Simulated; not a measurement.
# BaW3: structure types compared, part 3 of 4

Aim: relax 2 candidate structures of BaW3 by the same steps and rank them by energy.

DFT PBE, scalar-relativistic, plane waves, PAW. Earlier steps stand in the parts before.

## Step 7: Coarse relaxation (candidate B)

Input file input.yaml:

```yaml
crystal:
  lattice:
    - [-2.1277018322, 2.1277018322, 4.7527885084]
    - [2.1277018322, -2.1277018322, 4.7527885084]
    - [2.1277018322, 2.1277018322, -4.7527885084]
  atoms:
    - { symbol: Ba, position: [0.0, 0.0, 0.0] }
    - { symbol: W, position: [0.5, 0.5, 0.0] }
    - { symbol: W, position: [0.25, 0.75, 0.5] }
    - { symbol: W, position: [0.75, 0.25, 0.5] }
basis:
  ecutwfc: 420
kpoints:
  mp_grid: { grid: [6, 6, 6] }
hamiltonian:
  xc: pbe
scf:
  occupations: { method: gaussian, width: 0.1 }
  lower_state_search: "off"
output:
  forces: true
  stress: true
  eigenvalues: true
relax:
  adjacent_minimum: "off"
  f_tol: 0.04
  max_steps: 70
  cell: { stress_tol: 0.4 }
```

The run is started by

```sh
$ dft run input.yaml --threads 1 --pin off --max-ram 2560MiB --backend cpu --events-out ev --progress --plain --runs-dir out
```

Standard output:

```text
Warning: RAYON_NUM_THREADS=1 ignored (pool sized by the plan → 1); use --threads N
Engine: dft, aarch64-unknown-linux-gnu
Pseudopotentials: kind: paw
Pseudopotential: Ba, paw, valence charge 10, recommended cutoff 420 eV (normal), Ba.paw
Pseudopotential: W, paw, valence charge 14, recommended cutoff 420 eV (normal), W.paw
Functional definition: PBE
  parameter kappa = 0.804
  parameter beta = 0.06672455060314922
  exchange = pbe_x(kappa = kappa, mu = beta*pi^2/3)
  correlation = pbe_c(beta = beta)
Crystal: 4 atoms, lattice volume = 86.066 Å³
Basis set: ecut = 420 eV, 1671 PW (Γ), exchange–correlation on 80×80×80 points (8 copies of the dense FFT grid, shifted against one another)
Bands: 32, of which v1, the nominal top of the filled ones, is band 26 counted from 1 (25 counted from 0)
Symmetry: 16 space group operations
Space group: I4/mmm (ITA 139), of the structure as read, at distance tolerance 4.4e-5 Å
k-points: 30 of 216
Non-local potential: Ba, projectors of the file, l = 0: 3, l = 1: 2, l = 2: 2, l = 3: 2
Non-local potential: W, projectors of the file, l = 0: 3, l = 1: 2, l = 2: 2, l = 3: 1
PAW form: soft (Blöchl's): semilocal exchange-correlation on the pseudo side does not see the compensation charge
PAW one-centre angular grid: Ba, 194 points (default); XC on 64 Gauss nodes
PAW one-centre angular grid: W, 590 points (default); XC on 64 Gauss nodes
Initial density: superposition of atomic densities (neutral atoms: chi_scale 0, normalization atom), corrected by the library's trained network
Initial wavefunctions: pseudopotential atomic-orbital guess
Functional: x = pbe(κ = 0.804, μ = 0.2195149727645171), c = pbe(β = 0.06672455060314922)
SCF iter   1: F=—  HF=-37096.283726 eV  |F-HF|=—  |Δ(HF+E_count)|=         —  Δρ=9.69e-3  dr2=1.27e-1  ethr=1.77e-3  ⟨swp⟩=5.3  Hψ=4130  notcnv=0
preconditioner: auto → Kerker (q_TF=auto, 2.509 Å⁻¹)  [metal: Δε(μ)=0.056 eV  Ē_g=5.413 eV  σ=0.100 eV  W_gap=0.30  n_scr=30 (ndim 8)  ℏωp=20.4 eV  f_vac=0.000  D(μ)=2.95/eV (n_scr^D=30)]
SCF iter   2: F=—  HF=-37096.275340 eV  |F-HF|=—  |Δ(HF+E_count)|=   8.39e-3  Δρ=5.17e-3  dr2=3.09e-2  ethr=2.45e-4  ⟨swp⟩=1.1  Hψ=1203  notcnv=0  defer=1
SCF iter   3: F=—  HF=-37096.272704 eV  |F-HF|=—  |Δ(HF+E_count)|=   2.64e-3  Δρ=6.76e-4  dr2=4.54e-4  ethr=5.94e-5  ⟨swp⟩=2.1  Hψ=1602  notcnv=0  defer=1
SCF iter   4: F=—  HF=-37096.272681 eV  |F-HF|=—  |Δ(HF+E_count)|=   2.29e-5  Δρ=1.72e-4  dr2=3.46e-5  ethr=8.74e-7  ⟨swp⟩=2.0  Hψ=1522  notcnv=0  defer=1
SCF iter   5: F=—  HF=-37096.272677 eV  |F-HF|=—  |Δ(HF+E_count)|=   4.02e-6  Δρ=4.25e-5  dr2=1.30e-6  ethr=6.66e-8  ⟨swp⟩=2.4  Hψ=1625  notcnv=0  defer=4
SCF iter   6: F=-37096.272677 eV  HF=-37096.272677 eV  |F-HF|=5.79e-9  |Δ(HF+E_count)|=   7.17e-8  Δρ=8.55e-6  dr2=6.08e-8  ethr=1.92e-10  ⟨swp⟩=8.4  Hψ=4936  notcnv=0
SCF 1 converged in 6 iterations: F = -37096.272677 eV  dr2 = 6.08e-8
relax step   1: F+E_penalty+E_count = -37096.27267735 eV  Δ(F+E_penalty+E_count) = +0.000e0 eV  max|allowed force component| = 1.301e-18 eV/Å  Δτ_max = 0.0000 Å  P = -11.588 GPa  Ω = 86.066 Å³  (6 SCF iters, dr2 threshold 1.00e-7 eV, accepted)
Crystal: 4 atoms, lattice volume = 75.408 Å³
Basis set: ecut = 420 eV, 1459 PW (Γ), exchange–correlation on 80×80×80 points (8 copies of the dense FFT grid, shifted against one another)
Initial density: handed on by an earlier stage of this run
Initial wavefunctions: those handed on with the density
iter 1 solved again at ethr=8.31e-4 eV; its pass at ethr=3.10e-3 eV (dr2=4.32e-1 eV) is discarded
SCF iter   1: F=—  HF=-37096.675437 eV  |F-HF|=—  |Δ(HF+E_count)|=         —  Δρ=1.46e-2  dr2=4.32e-1  ethr=8.31e-4  ⟨swp⟩=1.7  Hψ=5659  notcnv=0
preconditioner: auto → Kerker (q_TF=auto, 2.564 Å⁻¹)  [metal: Δε(μ)=0.046 eV  Ē_g=5.968 eV  σ=0.100 eV  W_gap=0.25  n_scr=14 (ndim 8)  ℏωp=21.8 eV  f_vac=0.000  D(μ)=1.52/eV (n_scr^D=10)]
SCF iter   2: F=—  HF=-37096.633958 eV  |F-HF|=—  |Δ(HF+E_count)|=   4.15e-2  Δρ=7.63e-3  dr2=1.15e-1  ethr=8.31e-4  ⟨swp⟩=1.6  Hψ=1223  notcnv=0
SCF iter   3: F=—  HF=-37096.616654 eV  |F-HF|=—  |Δ(HF+E_count)|=   1.73e-2  Δρ=1.13e-3  dr2=1.20e-3  ethr=2.20e-4  ⟨swp⟩=2.1  Hψ=1438  notcnv=0
SCF iter   4: F=—  HF=-37096.616232 eV  |F-HF|=—  |Δ(HF+E_count)|=   4.22e-4  Δρ=2.38e-4  dr2=1.05e-4  ethr=2.32e-6  ⟨swp⟩=2.0  Hψ=1713  notcnv=0
SCF iter   5: F=—  HF=-37096.616210 eV  |F-HF|=—  |Δ(HF+E_count)|=   2.16e-5  Δρ=7.57e-5  dr2=5.68e-6  ethr=2.03e-7  ⟨swp⟩=2.1  Hψ=1509  notcnv=0
SCF iter   6: F=-37096.616209 eV  HF=-37096.616209 eV  |F-HF|=3.96e-8  |Δ(HF+E_count)|=   7.95e-7  Δρ=1.22e-5  dr2=1.16e-7  ethr=7.69e-10  ⟨swp⟩=7.9  Hψ=5109  notcnv=0
the search or the solves at the SCF's close seem to have found levels that the self-consistency loop had missed (the run counts 1). By its estimate they hold under 1e-12 electrons; where the run keeps them, the occupations were computed again with them
SCF 2 converged in 6 iterations: F = -37096.616209 eV  dr2 = 1.16e-7
relax step   2: F+E_penalty+E_count = -37096.61620939 eV  Δ(F+E_penalty+E_count) = -3.435e-1 eV  max|allowed force component| = 1.301e-18 eV/Å  Δτ_max = 0.0000 Å  P = +4.286 GPa  Ω = 75.408 Å³  energy of the carried Pulay correction = +2.130e-3 eV  (6 SCF iters, dr2 threshold 4.00e-7 eV, accepted)
Crystal: 4 atoms, lattice volume = 77.714 Å³
Basis set: ecut = 420 eV, 1507 PW (Γ), exchange–correlation on 80×80×80 points (8 copies of the dense FFT grid, shifted against one another)
iter 1 solved again at ethr=1.20e-5 eV; its pass at ethr=3.10e-3 eV (dr2=6.22e-3 eV) is discarded
SCF iter   1: F=—  HF=-37096.674238 eV  |F-HF|=—  |Δ(HF+E_count)|=         —  Δρ=2.85e-3  dr2=6.41e-3  ethr=1.20e-5  ⟨swp⟩=2.8  Hψ=5880  notcnv=0
preconditioner: auto → Kerker (q_TF=auto, 2.552 Å⁻¹)  [metal: Δε(μ)=0.067 eV  Ē_g=5.860 eV  σ=0.100 eV  W_gap=0.34  n_scr=22 (ndim 8)  ℏωp=21.5 eV  f_vac=0.000  D(μ)=1.90/eV (n_scr^D=10)]
SCF iter   2: F=—  HF=-37096.673131 eV  |F-HF|=—  |Δ(HF+E_count)|=   1.11e-3  Δρ=1.70e-3  dr2=2.44e-3  ethr=1.20e-5  ⟨swp⟩=1.1  Hψ=964  notcnv=0
SCF iter   3: F=—  HF=-37096.672443 eV  |F-HF|=—  |Δ(HF+E_count)|=   6.89e-4  Δρ=2.37e-4  dr2=3.94e-5  ethr=4.70e-6  ⟨swp⟩=2.0  Hψ=1529  notcnv=0
SCF iter   4: F=—  HF=-37096.672438 eV  |F-HF|=—  |Δ(HF+E_count)|=   4.89e-6  Δρ=6.85e-5  dr2=5.76e-6  ethr=7.58e-8  ⟨swp⟩=2.0  Hψ=1709  notcnv=0
iter 5 did not close the SCF: its close was put off for the readings that it lacked (scf_convergence_deferred on its scf_iter line)
SCF iter   5: F=-37096.672436 eV  HF=-37096.672436 eV  |F-HF|=1.60e-8  |Δ(HF+E_count)|=   1.43e-6  Δρ=1.34e-5  dr2=1.17e-7  ethr=1.11e-8  ⟨swp⟩=2.0  Hψ=1648  notcnv=0
SCF iter   6: F=-37096.672436 eV  HF=-37096.672436 eV  |F-HF|=2.10e-9  |Δ(HF+E_count)|=   4.34e-9  Δρ=2.67e-6  dr2=6.36e-9  ethr=2.24e-10  ⟨swp⟩=4.0  Hψ=4360  notcnv=0
SCF 3 converged in 6 iterations: F = -37096.672436 eV  dr2 = 6.36e-9
relax step   3: F+E_penalty+E_count = -37096.67243637 eV  Δ(F+E_penalty+E_count) = -5.623e-2 eV  max|allowed force component| = 1.735e-18 eV/Å  Δτ_max = 0.0000 Å  P = -0.156 GPa  Ω = 77.714 Å³  energy of the carried Pulay correction = +1.648e-3 eV  (6 SCF iters, dr2 threshold 4.00e-7 eV, accepted)
Crystal: 4 atoms, lattice volume = 77.847 Å³
Basis set: ecut = 420 eV, 1509 PW (Γ), exchange–correlation on 80×80×80 points (8 copies of the dense FFT grid, shifted against one another)
iter 1 solved again at ethr=9.11e-5 eV; its pass at ethr=3.10e-3 eV (dr2=4.74e-2 eV) is discarded
SCF iter   1: F=—  HF=-37096.690673 eV  |F-HF|=—  |Δ(HF+E_count)|=         —  Δρ=4.82e-3  dr2=4.75e-2  ethr=9.11e-5  ⟨swp⟩=2.0  Hψ=5510  notcnv=0
preconditioner: auto → Kerker (q_TF=auto, 2.551 Å⁻¹)  [metal: Δε(μ)=0.036 eV  Ē_g=5.878 eV  σ=0.100 eV  W_gap=0.20  n_scr=22 (ndim 8)  ℏωp=21.5 eV  f_vac=0.000  D(μ)=1.98/eV (n_scr^D=10)]
SCF iter   2: F=—  HF=-37096.686556 eV  |F-HF|=—  |Δ(HF+E_count)|=   4.12e-3  Δρ=2.57e-3  dr2=1.36e-2  ethr=9.11e-5  ⟨swp⟩=1.1  Hψ=978  notcnv=0
SCF iter   3: F=—  HF=-37096.685672 eV  |F-HF|=—  |Δ(HF+E_count)|=   8.84e-4  Δρ=7.64e-4  dr2=1.02e-3  ethr=2.62e-5  ⟨swp⟩=2.0  Hψ=1249  notcnv=0
SCF iter   4: F=—  HF=-37096.685623 eV  |F-HF|=—  |Δ(HF+E_count)|=   4.90e-5  Δρ=3.52e-4  dr2=2.89e-4  ethr=1.95e-6  ⟨swp⟩=2.0  Hψ=1362  notcnv=0
SCF iter   5: F=—  HF=-37096.685613 eV  |F-HF|=—  |Δ(HF+E_count)|=   1.04e-5  Δρ=2.30e-4  dr2=1.23e-4  ethr=5.57e-7  ⟨swp⟩=1.4  Hψ=985  notcnv=0
SCF iter   6: F=—  HF=-37096.685605 eV  |F-HF|=—  |Δ(HF+E_count)|=   7.82e-6  Δρ=7.54e-5  dr2=1.25e-5  ethr=2.37e-7  ⟨swp⟩=2.0  Hψ=1177  notcnv=0
SCF iter   7: F=-37096.685605 eV  HF=-37096.685605 eV  |F-HF|=7.24e-8  |Δ(HF+E_count)|=   1.80e-7  Δρ=8.00e-6  dr2=9.01e-8  ethr=7.69e-10  ⟨swp⟩=6.6  Hψ=5612  notcnv=0
SCF 4 converged in 7 iterations: F = -37096.685605 eV  dr2 = 9.01e-8
relax step   4: F+E_penalty+E_count = -37096.68560457 eV  Δ(F+E_penalty+E_count) = -1.317e-2 eV  max|allowed force component| = 3.469e-18 eV/Å  Δτ_max = 0.0000 Å  P = -0.091 GPa  Ω = 77.847 Å³  energy of the carried Pulay correction = +1.623e-3 eV  (7 SCF iters, dr2 threshold 4.00e-7 eV, accepted)
Initial wavefunctions: pseudopotential atomic-orbital guess (no wavefunctions were taken with the density)
iter 1 solved again at ethr=6.15e-7 eV; its pass at ethr=3.10e-3 eV (dr2=3.20e-4 eV) is discarded
SCF iter   1: F=—  HF=-37096.684180 eV  |F-HF|=—  |Δ(HF+E_count)|=         —  Δρ=1.97e-4  dr2=4.02e-6  ethr=6.15e-7  ⟨swp⟩=3.0  Hψ=6744  notcnv=0
preconditioner: auto → Kerker (q_TF=auto, 2.551 Å⁻¹)  [metal: Δε(μ)=0.025 eV  Ē_g=5.871 eV  σ=0.100 eV  W_gap=0.14  n_scr=22 (ndim 8)  ℏωp=21.5 eV  f_vac=0.000  D(μ)=1.91/eV (n_scr^D=10)]
SCF iter   2: F=—  HF=-37096.684183 eV  |F-HF|=—  |Δ(HF+E_count)|=   2.49e-6  Δρ=1.05e-4  dr2=1.11e-6  ethr=7.72e-9  ⟨swp⟩=2.1  Hψ=1435  notcnv=0
SCF iter   3: F=—  HF=-37096.684184 eV  |F-HF|=—  |Δ(HF+E_count)|=   8.65e-7  Δρ=4.01e-6  dr2=6.96e-9  ethr=2.14e-9  ⟨swp⟩=2.4  Hψ=1681  notcnv=0
iter 4 did not close the SCF: its close was put off for the readings that it lacked (scf_convergence_deferred on its scf_iter line)
SCF iter   4: F=-37096.684184 eV  HF=-37096.684184 eV  |F-HF|=1.02e-10  |Δ(HF+E_count)|=  8.15e-10  Δρ=8.30e-7  dr2=3.48e-10  ethr=1.34e-11  ⟨swp⟩=2.8  Hψ=1790  notcnv=0
iter 5 did not close the SCF: its close was put off for the readings that it lacked (scf_convergence_deferred on its scf_iter line)
SCF iter   5: F=-37096.684184 eV  HF=-37096.684184 eV  |F-HF|=7.28e-12  |Δ(HF+E_count)|=  1.46e-11  Δρ=1.24e-7  dr2=9.56e-12  ethr=1.00e-12  ⟨swp⟩=2.0  Hψ=1286  notcnv=0
SCF iter   6: F=-37096.684184 eV  HF=-37096.684184 eV  |F-HF|=2.18e-11  |Δ(HF+E_count)|=  1.46e-11  Δρ=2.91e-8  dr2=6.55e-13  ethr=1.00e-12  ⟨swp⟩=3.0  Hψ=2669  notcnv=0
SCF 5 converged in 6 iterations: F = -37096.684184 eV  dr2 = 6.55e-13
relax step   5: F+E_penalty+E_count = -37096.68418382 eV  Δ(F+E_penalty+E_count) = +1.421e-3 eV  max|allowed force component| = 3.469e-18 eV/Å  Δτ_max = 0.0000 Å  P = -0.096 GPa  Ω = 77.847 Å³  stress off target by 2.16e-1 GPa  SCF on the basis re-selected at this cell (its energy is not comparable with the rows above)  (6 SCF iters)
basis re-selected at this cell: Δ(F+E_penalty+E_count) = +1.421e-3 eV, ΔP = -0.005 GPa vs the last step (what re-selecting the basis moved, of the pressure what is left beyond the Pulay correction that the steps carried, after the strain that the cell walked since its last selection, with what the two solves' SCF thresholds leave and, on support functions, any second-order correction that the steps lacked; it is no measure of the basis error at this ecutwfc). This SCF's stress stands 2.16e-1 GPa from its target on what of the cell is left free (relax.cell.stress_tol is 4.00e-1 GPa) and its largest allowed force component is 3.47e-18 eV/Å (relax.f_tol is 4.00e-2 eV/Å): within both
SCF converged after 6 iterations
Free energy (F): -37096.684184 eV
Harris-Foulkes:  -37096.684184 eV  (|F-HF|=2.18e-11)
Internal energy: -37096.674640 eV  (E = F + TS)
E sigma→0 (E₀):  -37096.679412 eV
Entropy (-TS):   -0.009544 eV (-2.386 meV/atom)
Fermi energy:    18.563349 eV
--- Per-component energies (eV) ---
  E_band       = -339.595590
  E_kinetic    = 1518.077148
  E_local      = -2408.282891  (includes V_loc(G=0)·N_el)
  E_nonlocal   = 68.108843
  E_hartree    = 872.154004
  E_xc         = -966.251647
  E_vxc        = -849.397627  (∫ρ·V_xc dr)
  E_paw        = -30915.414002  (= ΣΔE_a)
  E_vpaw       = -412.408907  (= ΣTr[D̂ρ^β])
  E_aug_tail   = -0.000178  (compensation charges beyond the density's cutoff)
  E_ewald      = -5265.065917
  E_smearing   = -0.009544  (= −TS)
  E_closure    = -0.000000  (closes the sum)
  Σ components = -37096.684184   (vs F -37096.684184, Δ=0.00e0)
--- Forces (eV/Å), atoms counted from 1 ---
  atom   1  Ba     0.00000000    -0.00000000     0.00000000
  atom   2  W      0.00000000     0.00000000     0.00000000
  atom   3  W     -0.00000000     0.00000000    -0.00000000
  atom   4  W      0.00000000     0.00000000     0.00000000
  max |Σ_I F_I| component: 1.73e-18 eV/Å
--- Stress (GPa, compression-positive) ---
       -0.035448      -0.000000       0.000000
       -0.000000      -0.035448       0.000000
        0.000000      -0.000000      -0.216119
  P = ⅓ Tr σ = -0.0957 GPa (-0.957 kbar)
--- Band table (eV; the first three rows and the last of 30) ---
  k-point 0: bands = ["-55.4939", "-55.4204", "-55.2374", "-19.9349", "-19.9349", "-19.8593", "-19.6398", "-19.5478", "-19.5478", "-19.3793", "-19.3785", "-19.3785", "-8.0422", "6.2034", "6.5423", "6.5423", "11.5185", "14.6038", "14.8884", "14.9909", "15.0959", "17.2242", "17.2242", "17.3030", "17.3202", "17.3202", "18.4601", "19.0269", "19.6268", "19.6268", "21.6809", "21.7443"]
  k-point 1: bands = ["-55.4846", "-55.4294", "-55.2374", "-19.9639", "-19.8226", "-19.7895", "-19.6873", "-19.5813", "-19.5182", "-19.5128", "-19.3885", "-19.3677", "-7.9724", "5.9444", "6.2043", "6.3746", "12.3744", "15.1390", "15.4225", "15.9067", "15.9414", "15.9774", "16.6070", "17.3651", "17.9866", "18.0304", "19.1312", "19.2620", "19.6212", "19.6731", "20.0697", "21.1485"]
  k-point 2: bands = ["-55.4659", "-55.4475", "-55.2376", "-20.0143", "-19.8633", "-19.7539", "-19.7480", "-19.5512", "-19.4898", "-19.4867", "-19.4157", "-19.3462", "-7.8995", "5.6129", "6.1065", "6.2328", "14.0256", "14.2975", "15.0057", "16.4784", "16.5063", "16.7652", "17.4785", "17.6075", "17.7720", "18.3311", "18.3757", "19.5220", "19.6255", "19.9959", "20.1196", "20.2126"]
  k-point 29: bands = ["-55.4932", "-55.4204", "-55.2381", "-19.9490", "-19.9490", "-19.7813", "-19.6385", "-19.5222", "-19.5222", "-19.4668", "-19.3894", "-19.3894", "-8.0000", "5.7610", "6.6212", "6.6212", "13.5688", "13.6302", "14.0334", "14.9677", "14.9677", "15.4088", "15.8023", "16.6310", "17.7697", "18.1059", "20.0389", "20.0389", "20.8443", "20.8443", "21.4719", "22.0076"]
--- Relaxed structure (4 steps of the walk, 4 accepted, 1 SCFs on fresh bases) ---
  F+E_penalty+E_count = -37096.68418382 eV   max|allowed force component| = 3.469e-18 eV/Å   (the final SCF, on the basis selected at the relaxed cell)
  cell:  # Å, volume = 77.8471 Å³
    - [-2.0104754088830825, 2.0104754088830825, 4.814876694813736]
    - [2.0104754088830825, -2.0104754088830825, 4.814876694813736]
    - [2.0104754088830825, 2.0104754088830825, -4.814876694813736]
  atoms:
    - { symbol: Ba, position: [-2.753455647649701e-34, -1.2160496196007815e-33, -9.240857159606815e-34] }
    - { symbol: W, position: [0.5, 0.5, -8.16104540780713e-34] }
    - { symbol: W, position: [0.24999999999999994, 0.7500000000000001, 0.5000000000000001] }
    - { symbol: W, position: [0.7500000000000001, 0.24999999999999994, 0.5000000000000001] }
```

It took 30 s on 1 thread of Arm Neoverse V1, shared host; peak memory 0.4 GiB.

Step by step:

| step | energy from step 1 (eV/cell) | largest force component (eV/Å) | pressure (GPa) | volume (Å³) |
| --- | --- | --- | --- | --- |
| 1 | 0.0000 | 0.0000 | -11.59 | 86.07 |
| 2 | -0.3435 | 0.0000 | 4.29 | 75.41 |
| 3 | -0.3998 | 0.0000 | -0.16 | 77.71 |
| 4 | -0.4129 | 0.0000 | -0.09 | 77.85 |
| 5 | -0.4115 | 0.0000 | -0.10 | 77.85 |

Step 1 is the start. Step 5 repeats the geometry before it on a plane-wave basis chosen anew for that cell, so its energy need not be comparable with the rows above.

Lengths and angles in the start's conventional setting:

|  | before | after | change |
| --- | --- | --- | --- |
| a (Å) | 4.255 | 4.021 | -5.5 % |
| b (Å) | 4.255 | 4.021 | -5.5 % |
| c (Å) | 9.506 | 9.630 | +1.3 % |
| volume (Å³/atom) | 21.52 | 19.46 | -9.5 % |
| shortest distance (Å) | 3.009 | 2.843 | -5.5 % |
| space group (0.01 Å) | I4/mmm | I4/mmm | same |

The run keeps the 16 symmetry operations of the start, so it could not have lowered the symmetry.

[end of part 3 of 4]
